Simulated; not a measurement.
From input file to script: C₂H₈AlN, SMILES [CH3][AlH][CH2]N.

```yaml
crystal:
  periodic: [false, false, false]
  atoms:
    - { symbol: C, position_ang: [-1.3379, 1.5728, -0.4613] }
    - { symbol: Al, position_ang: [-0.7368, -0.0349, 0.4276] }
    - { symbol: C, position_ang: [1.1997, -0.4426, 0.4419] }
    - { symbol: "N", position_ang: [1.6102, -1.7006, -0.2035] }
    - { symbol: H, position_ang: [-2.0794, 1.3332, -1.3097] }
    - { symbol: H, position_ang: [-1.917, 2.2716, 0.2618] }
    - { symbol: H, position_ang: [-0.4967, 2.1769, -0.8885] }
    - { symbol: H, position_ang: [-1.7299, -1.0139, 1.1135] }
    - { symbol: H, position_ang: [1.778, 0.3945, -0.0165] }
    - { symbol: H, position_ang: [1.5748, -0.482, 1.5355] }
    - { symbol: H, position_ang: [1.1863, -1.6654, -1.167] }
    - { symbol: H, position_ang: [1.0257, -2.4648, 0.3003] }
basis:
  gaussian:
    orbitals: cc-pVDZ
correlation:
  method: ccsd
scf:
  lower_state_search: light
output:
  orbitals: {}
  forces: true
```

The script, `run_energy.py`:
```python
# -*- coding: utf-8 -*-
from pathlib import Path
import warnings

import dft as az
import numpy as np
import pandas as pd

warnings.simplefilter("ignore", az.DeckWarning)

geometry_ang = [
    ("C", (-1.3379, 1.5728, -0.4613)),
    ("Al", (-0.7368, -0.0349, 0.4276)),
    ("C", (1.1997, -0.4426, 0.4419)),
    ("N", (1.6102, -1.7006, -0.2035)),
    ("H", (-2.0794, 1.3332, -1.3097)),
    ("H", (-1.917, 2.2716, 0.2618)),
    ("H", (-0.4967, 2.1769, -0.8885)),
    ("H", (-1.7299, -1.0139, 1.1135)),
    ("H", (1.778, 0.3945, -0.0165)),
    ("H", (1.5748, -0.482, 1.5355)),
    ("H", (1.1863, -1.6654, -1.167)),
    ("H", (1.0257, -2.4648, 0.3003)),
]
mol = az.Crystal.molecule()
for symbol, xyz in geometry_ang:
    mol = mol.atom(symbol, xyz)

model = (
    mol.calculation()
    .basis(gaussian="cc-pVDZ")
    .correlation("ccsd")
    .scf(lower_state_search="light")
    .forces()
    .orbitals()
)
result = model.run(threads=1, backend="cpu", runs_dir="out")
data = result.report

print(f"E = {data['free_energy_ev']:.6f} eV = {data['free_energy_ev'] / 27.211386246:.7f} Ha")
print("converged:", data["converged"], " doubts:", data["published_state_doubts"] or "none")

print("correlation energy", round(data["free_energy_ev"] - data["reference_energy_ev"], 5), "eV")
cluster = data["correlation"].get("coupled_cluster")
if cluster:
    print("cycles", cluster["cycles"], " T1 diagnostic", round(cluster["t1_diagnostic"], 4), " largest double", round(cluster["largest_double"], 4))

field = data["mean_field"]
print("<S^2> =", round(abs(field["state"]["spin_squared"]), 4), " relativity:", field["relativity"])
print("passes:", field["passes"])
if "symmetry" in field:
    print("occupied orbitals by irrep:", field["symmetry"]["occupied"])

symbols = [site.symbol for site in mol.cartesian_sites]
print("forces (eV/A)")
for symbol, f in zip(symbols, data["forces_ev_ang"]):
    print(f"  {symbol:2s} {f[0]:9.4f} {f[1]:9.4f} {f[2]:9.4f}")

charges = data["charge_distribution"]
table = pd.DataFrame({"atom": symbols, "mulliken": charges["mulliken_charges_e"], "lowdin": charges["lowdin_charges_e"]})
print(table.round(3).to_string())
print("dipole (e A):", np.round(charges["dipole_moment_e_ang"], 4) + 0.0)

lines = Path(data["orbitals_path"]).read_text().splitlines()
field_of = lambda key: [line.split("=")[1].strip() for line in lines if line.startswith(key)]
orbitals = [(27.211386 * float(e), s, float(n)) for e, s, n in zip(field_of("Ene="), field_of("Spin="), field_of("Occup="))]
homo = max(e for e, _, n in orbitals if n > 0.5)
lumo = min(e for e, _, n in orbitals if n < 0.5)
print(f"HOMO {homo:.3f} eV, LUMO {lumo:.3f} eV, gap {lumo - homo:.3f} eV")
```

```console
$ python run_energy.py
E = -10267.325187 eV = -377.3172412 Ha
converged: True  doubts: none
correlation energy -16.17868 eV
cycles 12  T1 diagnostic 0.0109  largest double 0.0172
<S^2> = 0.0  relativity: none
passes: {'evaluations': 19, 'products': 36}
occupied orbitals by irrep: [{'A': 20}, {'A': 20}]
forces (eV/A)
  C    -1.4983    1.3725   -0.4478
  Al    0.4102    0.0818    0.1318
  C     0.5867    0.9967    1.7398
  N    -1.4764   -1.9662   -0.2350
  H     0.7986    0.3552    0.8705
  H     0.6724   -0.8700   -0.9040
  H    -0.3889   -0.2509    0.1034
  H    -0.3898   -0.4343    0.1967
  H    -0.0292   -0.1755    0.0949
  H    -0.3093    0.0849   -1.1845
  H     0.4639   -0.3722    0.8091
  H     1.1601    1.1779   -1.1749
   atom  mulliken  lowdin
0     C    -0.361  -0.123
1    Al     0.543   0.061
2     C    -0.206  -0.145
3     N    -0.238   0.116
4     H     0.055   0.046
5     H     0.056   0.051
6     H     0.052   0.029
7     H    -0.167  -0.096
8     H     0.037   0.013
9     H     0.040   0.030
10    H     0.086  -0.003
11    H     0.103   0.021
dipole (e A): [-0.2427  0.0999 -0.0582]
HOMO -9.146 eV, LUMO 1.596 eV, gap 10.743 eV
```

What to keep in mind:
- These settings explore the input space; basis and method may be short of convergence.
- The geometry is a force-field or estimated start, not a minimum of this method, and the basis set is short of its limit.
- The Löwdin charges here are taken after orthogonalising the functions within each atom; they differ from plain Löwdin charges, and their signs can be unphysical.
- Levels such as HOMO and LUMO are orbital energies: in Hartree-Fock the gap is too wide and the LUMO hangs on the basis.
- Inner cores stay frozen, so this is valence correlation.
- S² is that of the Hartree-Fock reference.
- It ran for 23 s on 1 thread of Arm Neoverse V2, with other jobs on the host, peak memory 0.59 GiB.

(A comment or docstring line of the script was reworded after the run, the code is as it ran; lines on the test bed's own set-up are left out of the output.)
